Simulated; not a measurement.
# Rb2Zn: one candidate structure, part 2 of 2

Where does Rb2Zn go from the start given, TbCd2 type (P6/mmm, No. 191)?

DFT PBE, scalar-relativistic, plane waves, PAW. The steps go on from the part before.

## 4. The relaxation

Contents of input.yaml:

```yaml
crystal:
  lattice:
    - [6.6542525694, 0.0, 0.0]
    - [-3.3271262847, 5.7627517683, 0.0]
    - [0.0, 0.0, 4.1868345015]
  atoms:
    - { symbol: Rb, position: [0.3333333333, 0.6666666667, 0.5] }
    - { symbol: Rb, position: [0.6666666667, 0.3333333333, 0.5] }
    - { symbol: Zn, position: [0.0, 0.0, 0.0] }
basis:
  ecutwfc: 420
kpoints:
  mp_grid: { grid: [12, 12, 12] }
hamiltonian:
  xc: pbe
scf:
  occupations: { method: gaussian, width: 0.1 }
output:
  forces: true
  stress: true
  eigenvalues: true
relax:
  adjacent_minimum: "off"
  f_tol: 0.01
  max_steps: 80
  cell: { stress_tol: 0.05 }
```

Launch:

```bash
dft run input.yaml --threads 1 --pin off --max-ram 2560MiB --backend cpu --events-out ev --progress --plain --runs-dir out
```

The log of the run:

```text
Warning: RAYON_NUM_THREADS=1 ignored (pool sized by the plan → 1); use --threads N
Engine: dft, aarch64-unknown-linux-gnu
Pseudopotentials: kind: paw
Pseudopotential: Rb, paw, valence charge 9, recommended cutoff 420 eV (normal), Rb.paw
Pseudopotential: Zn, paw, valence charge 12, recommended cutoff 420 eV (normal), Zn.paw
Functional definition: PBE
  parameter kappa = 0.804
  parameter beta = 0.06672455060314922
  exchange = pbe_x(kappa = kappa, mu = beta*pi^2/3)
  correlation = pbe_c(beta = beta)
Crystal: 3 atoms, lattice volume = 160.552 Å³
Basis set: ecut = 420 eV, 3073 PW (Γ), exchange–correlation on 90×90×60 points (8 copies of the dense FFT grid, shifted against one another)
Bands: 19, of which v1, the nominal top of the filled ones, is band 15 counted from 1 (14 counted from 0)
Symmetry: 24 space group operations
Space group: P6/mmm (ITA 191), of the structure as read, at distance tolerance 5.4e-5 Å
k-points: 133 of 1728
Non-local potential: Rb, projectors of the file, l = 0: 3, l = 1: 2, l = 2: 2
Non-local potential: Zn, projectors of the file, l = 0: 2, l = 1: 2, l = 2: 3, l = 3: 1
PAW form: soft (Blöchl's): semilocal exchange-correlation on the pseudo side does not see the compensation charge
PAW one-centre angular grid: Rb, 110 points (default); XC on 64 Gauss nodes
PAW one-centre angular grid: Zn, 590 points (default); XC on 64 Gauss nodes
Initial density: superposition of atomic densities (neutral atoms: chi_scale 0, normalization atom), corrected by the library's trained network
Initial wavefunctions: pseudopotential atomic-orbital guess
Functional: x = pbe(κ = 0.804, μ = 0.2195149727645171), c = pbe(β = 0.06672455060314922)
SCF iter   1: F=—  HF=-9852.854370 eV  |F-HF|=—  |Δ(HF+E_count)|=         —  Δρ=1.63e-3  dr2=1.51e-2  ethr=1.77e-3  ⟨swp⟩=6.6  Hψ=12894  notcnv=0
preconditioner: auto → Kerker (q_TF=auto, 2.063 Å⁻¹)  [metal: Δε(μ)=0.013 eV  Ē_g=10.534 eV  σ=0.100 eV  W_gap=0.07  n_scr=26 (ndim 8)  ℏωp=14.9 eV  f_vac=0.000  D(μ)=2.33/eV (n_scr^D=8)]
SCF iter   2: F=—  HF=-9852.853196 eV  |F-HF|=—  |Δ(HF+E_count)|=   1.17e-3  Δρ=1.21e-3  dr2=7.12e-3  ethr=5.05e-5  ⟨swp⟩=2.4  Hψ=5155  notcnv=0
SCF iter   3: F=—  HF=-9852.853497 eV  |F-HF|=—  |Δ(HF+E_count)|=   3.01e-4  Δρ=1.46e-3  dr2=3.59e-3  ethr=2.37e-5  ⟨swp⟩=2.0  Hψ=3330  notcnv=0
SCF iter   4: F=—  HF=-9852.851918 eV  |F-HF|=—  |Δ(HF+E_count)|=   1.58e-3  Δρ=2.22e-4  dr2=1.27e-4  ethr=1.20e-5  ⟨swp⟩=2.0  Hψ=3454  notcnv=0
SCF iter   5: F=—  HF=-9852.851944 eV  |F-HF|=—  |Δ(HF+E_count)|=   2.67e-5  Δρ=1.01e-4  dr2=3.27e-5  ethr=4.23e-7  ⟨swp⟩=2.0  Hψ=4518  notcnv=0
SCF iter   6: F=—  HF=-9852.851952 eV  |F-HF|=—  |Δ(HF+E_count)|=   7.65e-6  Δρ=3.40e-5  dr2=2.62e-6  ethr=1.09e-7  ⟨swp⟩=3.0  Hψ=4303  notcnv=0
SCF iter   7: F=—  HF=-9852.851953 eV  |F-HF|=—  |Δ(HF+E_count)|=   9.89e-7  Δρ=1.30e-5  dr2=3.75e-7  ethr=8.75e-9  ⟨swp⟩=2.0  Hψ=3459  notcnv=0
SCF iter   8: F=-9852.851953 eV  HF=-9852.851953 eV  |F-HF|=1.59e-8  |Δ(HF+E_count)|=   2.16e-7  Δρ=3.01e-6  dr2=1.32e-8  ethr=3.33e-10  ⟨swp⟩=6.5  Hψ=13028  notcnv=0
SCF 1 converged in 8 iterations: F = -9852.851953 eV  dr2 = 1.32e-8
relax step   1: F+E_penalty+E_count = -9852.85195313 eV  Δ(F+E_penalty+E_count) = +0.000e0 eV  max|allowed force component| = 1.604e-16 eV/Å  Δτ_max = 0.0000 Å  P = +0.084 GPa  Ω = 160.552 Å³  (8 SCF iters, dr2 threshold 1.00e-7 eV, accepted)
Crystal: 3 atoms, lattice volume = 160.993 Å³
Basis set: ecut = 420 eV, 3075 PW (Γ), exchange–correlation on 90×90×60 points (8 copies of the dense FFT grid, shifted against one another)
Initial density: handed on by an earlier stage of this run
Initial wavefunctions: those handed on with the density
iter 1 solved again at ethr=1.33e-7 eV; its pass at ethr=3.10e-3 eV (dr2=3.98e-5 eV) is discarded
SCF iter   1: F=—  HF=-9852.852382 eV  |F-HF|=—  |Δ(HF+E_count)|=         —  Δρ=7.39e-5  dr2=1.93e-5  ethr=1.33e-7  ⟨swp⟩=3.0  Hψ=16363  notcnv=0
preconditioner: auto → Kerker (q_TF=auto, 2.062 Å⁻¹)  [metal: Δε(μ)=0.003 eV  Ē_g=10.492 eV  σ=0.100 eV  W_gap=0.01  n_scr=26 (ndim 8)  ℏωp=14.9 eV  f_vac=0.000  D(μ)=2.34/eV (n_scr^D=8)]
SCF iter   2: F=—  HF=-9852.852380 eV  |F-HF|=—  |Δ(HF+E_count)|=   2.15e-6  Δρ=4.13e-5  dr2=4.64e-6  ethr=6.42e-8  ⟨swp⟩=2.0  Hψ=3379  notcnv=0
SCF iter   3: F=—  HF=-9852.852379 eV  |F-HF|=—  |Δ(HF+E_count)|=   1.07e-6  Δρ=2.30e-5  dr2=2.46e-6  ethr=1.55e-8  ⟨swp⟩=2.0  Hψ=3317  notcnv=0
SCF iter   4: F=-9852.852378 eV  HF=-9852.852378 eV  |F-HF|=2.92e-8  |Δ(HF+E_count)|=   5.70e-7  Δρ=6.56e-6  dr2=5.67e-8  ethr=2.87e-10  ⟨swp⟩=4.5  Hψ=11880  notcnv=0
SCF 2 converged in 4 iterations: F = -9852.852378 eV  dr2 = 5.67e-8
relax step   2: F+E_penalty+E_count = -9852.85237808 eV  Δ(F+E_penalty+E_count) = -4.250e-4 eV  max|allowed force component| = 7.401e-17 eV/Å  Δτ_max = 0.0000 Å  P = +0.075 GPa  Ω = 160.993 Å³  energy of the carried Pulay correction = -1.801e-5 eV  (4 SCF iters, dr2 threshold 8.62e-8 eV, accepted)
Crystal: 3 atoms, lattice volume = 163.781 Å³
Basis set: ecut = 420 eV, 3207 PW (Γ), exchange–correlation on 90×90×60 points (8 copies of the dense FFT grid, shifted against one another)
iter 1 solved again at ethr=2.74e-6 eV; its pass at ethr=3.10e-3 eV (dr2=8.23e-4 eV) is discarded
SCF iter   1: F=—  HF=-9852.853764 eV  |F-HF|=—  |Δ(HF+E_count)|=         —  Δρ=4.58e-4  dr2=7.49e-4  ethr=2.74e-6  ⟨swp⟩=2.7  Hψ=17370  notcnv=0
preconditioner: auto → Kerker (q_TF=auto, 2.056 Å⁻¹)  [metal: Δε(μ)=0.009 eV  Ē_g=10.506 eV  σ=0.100 eV  W_gap=0.05  n_scr=26 (ndim 8)  ℏωp=14.8 eV  f_vac=0.000  D(μ)=2.39/eV (n_scr^D=8)]
SCF iter   2: F=—  HF=-9852.853608 eV  |F-HF|=—  |Δ(HF+E_count)|=   1.56e-4  Δρ=2.49e-4  dr2=1.80e-4  ethr=2.50e-6  ⟨swp⟩=2.0  Hψ=3382  notcnv=0
SCF iter   3: F=—  HF=-9852.853568 eV  |F-HF|=—  |Δ(HF+E_count)|=   4.05e-5  Δρ=1.43e-4  dr2=9.62e-5  ethr=5.99e-7  ⟨swp⟩=2.0  Hψ=3319  notcnv=0
SCF iter   4: F=—  HF=-9852.853549 eV  |F-HF|=—  |Δ(HF+E_count)|=   1.83e-5  Δρ=4.32e-5  dr2=2.35e-6  ethr=3.21e-7  ⟨swp⟩=2.0  Hψ=3468  notcnv=0
SCF iter   5: F=—  HF=-9852.853550 eV  |F-HF|=—  |Δ(HF+E_count)|=   6.16e-7  Δρ=8.93e-6  dr2=1.52e-7  ethr=7.82e-9  ⟨swp⟩=2.0  Hψ=3491  notcnv=0
SCF iter   6: F=-9852.853550 eV  HF=-9852.853550 eV  |F-HF|=1.38e-8  |Δ(HF+E_count)|=   8.50e-8  Δρ=4.02e-6  dr2=5.90e-8  ethr=2.07e-10  ⟨swp⟩=6.5  Hψ=12024  notcnv=0
SCF 3 converged in 6 iterations: F = -9852.853550 eV  dr2 = 5.90e-8
relax step   3: F+E_penalty+E_count = -9852.85354988 eV  Δ(F+E_penalty+E_count) = -1.172e-3 eV  max|allowed force component| = 1.850e-16 eV/Å  Δτ_max = 0.0000 Å  P = +0.020 GPa  Ω = 163.781 Å³  energy of the carried Pulay correction = -1.307e-4 eV  (6 SCF iters, dr2 threshold 6.21e-8 eV, accepted)
Initial wavefunctions: pseudopotential atomic-orbital guess (no wavefunctions were taken with the density)
iter 1 solved again at ethr=5.86e-7 eV; its pass at ethr=3.10e-3 eV (dr2=1.76e-4 eV) is discarded
SCF iter   1: F=—  HF=-9852.852742 eV  |F-HF|=—  |Δ(HF+E_count)|=         —  Δρ=1.35e-4  dr2=8.61e-7  ethr=5.86e-7  ⟨swp⟩=3.0  Hψ=20619  notcnv=0
preconditioner: auto → Kerker (q_TF=auto, 2.056 Å⁻¹)  [metal: Δε(μ)=0.004 eV  Ē_g=10.486 eV  σ=0.100 eV  W_gap=0.02  n_scr=26 (ndim 8)  ℏωp=14.8 eV  f_vac=0.000  D(μ)=2.39/eV (n_scr^D=8)]
SCF iter   2: F=—  HF=-9852.853444 eV  |F-HF|=—  |Δ(HF+E_count)|=   7.02e-4  Δρ=6.98e-5  dr2=4.00e-7  ethr=2.87e-9  ⟨swp⟩=2.2  Hψ=4474  notcnv=0
SCF iter   3: F=—  HF=-9852.853673 eV  |F-HF|=—  |Δ(HF+E_count)|=   2.28e-4  Δρ=1.23e-5  dr2=4.71e-8  ethr=1.33e-9  ⟨swp⟩=2.0  Hψ=3468  notcnv=0
SCF iter   4: F=—  HF=-9852.853678 eV  |F-HF|=—  |Δ(HF+E_count)|=   5.02e-6  Δρ=1.69e-6  dr2=7.05e-9  ethr=1.57e-10  ⟨swp⟩=2.0  Hψ=3464  notcnv=0
SCF iter   5: F=—  HF=-9852.853678 eV  |F-HF|=—  |Δ(HF+E_count)|=   5.37e-8  Δρ=8.90e-7  dr2=2.44e-9  ethr=2.35e-11  ⟨swp⟩=2.0  Hψ=3396  notcnv=0
SCF iter   6: F=—  HF=-9852.853678 eV  |F-HF|=—  |Δ(HF+E_count)|=  1.64e-11  Δρ=2.73e-7  dr2=4.19e-10  ethr=8.13e-12  ⟨swp⟩=2.0  Hψ=2896  notcnv=0
SCF iter   7: F=—  HF=-9852.853678 eV  |F-HF|=—  |Δ(HF+E_count)|=  5.86e-10  Δρ=1.09e-7  dr2=5.70e-11  ethr=1.40e-12  ⟨swp⟩=2.0  Hψ=2807  notcnv=0
SCF iter   8: F=-9852.853678 eV  HF=-9852.853678 eV  |F-HF|=1.27e-11  |Δ(HF+E_count)|=  3.64e-12  Δρ=8.67e-8  dr2=2.02e-11  ethr=1.00e-12  ⟨swp⟩=6.0  Hψ=11438  notcnv=0
SCF 4 converged in 8 iterations: F = -9852.853678 eV  dr2 = 2.02e-11
relax step   4: F+E_penalty+E_count = -9852.85367766 eV  Δ(F+E_penalty+E_count) = -1.278e-4 eV  max|allowed force component| = 2.591e-16 eV/Å  Δτ_max = 0.0000 Å  P = +0.020 GPa  Ω = 163.781 Å³  stress off target by 2.48e-2 GPa  SCF on the basis re-selected at this cell (its energy is not comparable with the rows above)  (8 SCF iters)
basis re-selected at this cell: Δ(F+E_penalty+E_count) = -1.278e-4 eV, ΔP = -0.000 GPa vs the last step (what re-selecting the basis moved, of the pressure what is left beyond the Pulay correction that the steps carried, after the strain that the cell walked since its last selection, with what the two solves' SCF thresholds leave and, on support functions, any second-order correction that the steps lacked; it is no measure of the basis error at this ecutwfc). This SCF's stress stands 2.48e-2 GPa from its target on what of the cell is left free (relax.cell.stress_tol is 5.00e-2 GPa) and its largest allowed force component is 2.59e-16 eV/Å (relax.f_tol is 1.00e-2 eV/Å): within both
SCF converged after 8 iterations
Free energy (F): -9852.853678 eV
Harris-Foulkes:  -9852.853678 eV  (|F-HF|=1.27e-11)
Internal energy: -9852.841724 eV  (E = F + TS)
E sigma→0 (E₀):  -9852.847701 eV
Entropy (-TS):   -0.011954 eV (-3.985 meV/atom)
Fermi energy:    3.511292 eV
--- Per-component energies (eV) ---
  E_band       = -245.833672
  E_kinetic    = 511.254950
  E_local      = -3487.952017  (includes V_loc(G=0)·N_el)
  E_nonlocal   = 959.981283
  E_hartree    = 1280.045872
  E_xc         = -394.594351
  E_vxc        = -320.456963  (∫ρ·V_xc dr)
  E_paw        = -7062.557641  (= ΣΔE_a)
  E_vpaw       = -468.752502  (= ΣTr[D̂ρ^β])
  E_aug_tail   = -0.000361  (compensation charges beyond the density's cutoff)
  E_ewald      = -1659.019459
  E_smearing   = -0.011954  (= −TS)
  E_closure    = -0.000000  (closes the sum)
  Σ components = -9852.853678   (vs F -9852.853678, Δ=0.00e0)
--- Forces (eV/Å), atoms counted from 1 ---
  atom   1  Rb    -0.00000000     0.00000000     0.00000000
  atom   2  Rb    -0.00000000    -0.00000000     0.00000000
  atom   3  Zn     0.00000000    -0.00000000     0.00000000
  max |Σ_I F_I| component: 6.48e-17 eV/Å
--- Stress (GPa, compression-positive) ---
        0.024775       0.000000      -0.000000
        0.000000       0.024775      -0.000000
       -0.000000      -0.000000       0.010361
  P = ⅓ Tr σ = 0.0200 GPa (0.200 kbar)
--- Band table (eV; the first three rows and the last of 133) ---
  k-point 0: bands = ["-25.4985", "-25.4368", "-9.7707", "-9.7707", "-9.4750", "-9.4065", "-9.4065", "-9.3861", "-3.5438", "-3.5347", "-3.5347", "-3.5200", "-3.5200", "-0.6355", "3.7284", "3.9693", "3.9693", "5.7461", "5.9255"]
  k-point 1: bands = ["-25.4977", "-25.4360", "-9.7684", "-9.7684", "-9.4932", "-9.4050", "-9.4050", "-9.4015", "-3.5411", "-3.5346", "-3.5346", "-3.5212", "-3.5212", "-0.5798", "3.8105", "4.0130", "4.0130", "5.8776", "5.8785"]
  k-point 2: bands = ["-25.4953", "-25.4339", "-9.7622", "-9.7622", "-9.5424", "-9.4431", "-9.4007", "-9.4007", "-3.5345", "-3.5345", "-3.5336", "-3.5245", "-3.5245", "-0.4169", "4.0236", "4.1419", "4.1419", "5.3173", "5.7448"]
  k-point 132: bands = ["-25.4554", "-25.4554", "-9.7862", "-9.6716", "-9.6716", "-9.5635", "-9.5635", "-9.3308", "-3.5379", "-3.5379", "-3.5325", "-3.5325", "-3.5039", "0.6452", "3.5413", "3.9199", "3.9199", "5.4907", "5.4907"]
--- Relaxed structure (3 steps of the walk, 3 accepted, 1 SCFs on fresh bases) ---
  F+E_penalty+E_count = -9852.85367766 eV   max|allowed force component| = 2.591e-16 eV/Å   (the final SCF, on the basis selected at the relaxed cell)
  cell:  # Å, volume = 163.7812 Å³
    - [6.664257223762956, 1.8863607771405027e-32, 6.386117214277743e-34]
    - [-3.332128611881478, 5.771416053132676, -3.0228881536278058e-34]
    - [4.018124590928774e-34, 1.2363460279780843e-35, 4.258236549164212]
  atoms:
    - { symbol: Rb, position: [0.3333333333333333, 0.6666666666666666, 0.4999999999999999] }
    - { symbol: Rb, position: [0.6666666666666665, 0.3333333333333333, 0.4999999999999999] }
    - { symbol: Zn, position: [-3.35217311867994e-34, -1.4036533398720057e-33, -8.236092143148846e-84] }
```

Run time: 85 s. Hardware: 1 thread of Arm Neoverse V2, shared host; peak memory 0.62 GiB.

Relaxation path:

| step | E - E(step 1) (eV/cell) | largest force component (eV/Å) | pressure (GPa) | volume (Å³) |
| --- | --- | --- | --- | --- |
| 1 | 0.0000 | 0.0000 | 0.08 | 160.55 |
| 2 | -0.0004 | 0.0000 | 0.07 | 160.99 |
| 3 | -0.0016 | 0.0000 | 0.02 | 163.78 |
| 4 | -0.0017 | 0.0000 | 0.02 | 163.78 |

Step 1 is the start. Step 4 repeats the geometry before it on a plane-wave basis chosen anew for that cell, so its energy need not be comparable with the rows above.

|  | before | after | change |
| --- | --- | --- | --- |
| a (Å) | 6.654 | 6.664 | +0.2 % |
| b (Å) | 6.654 | 6.664 | +0.2 % |
| c (Å) | 4.187 | 4.258 | +1.7 % |
| volume (Å³/atom) | 53.52 | 54.59 | +2.0 % |
| shortest distance (Å) | 3.842 | 3.848 | +0.2 % |
| space group (0.01 Å) | P6/mmm | P6/mmm | same |

The run keeps the 24 symmetry operations of the start, so it could not have lowered the symmetry.

## 5. Results

What follows sums up all 2 parts. Changes of volume or cell count from the first structure of part 1.

Formation energies count from the elements, computed with the same settings in runs not shown here.

| quantity | value |
| --- | --- |
| cell | a = 6.664 Å, b = 6.664 Å, c = 4.258 Å, α = 90.00°, β = 90.00°, γ = 120.00° |
| space group | P6/mmm (No. 191) |
| volume | 54.59 Å³/atom |
| gap on the mesh | none (metal) |
| formation energy from the elements | +0.294 eV/atom |

In words: The space group stayed P6/mmm, and from the first guess the volume went from 29.67 to 54.59 Å³/atom. The formation energy of +0.29 eV/atom is positive, so the elements lie lower than this structure; another structure of the compound can lie lower.
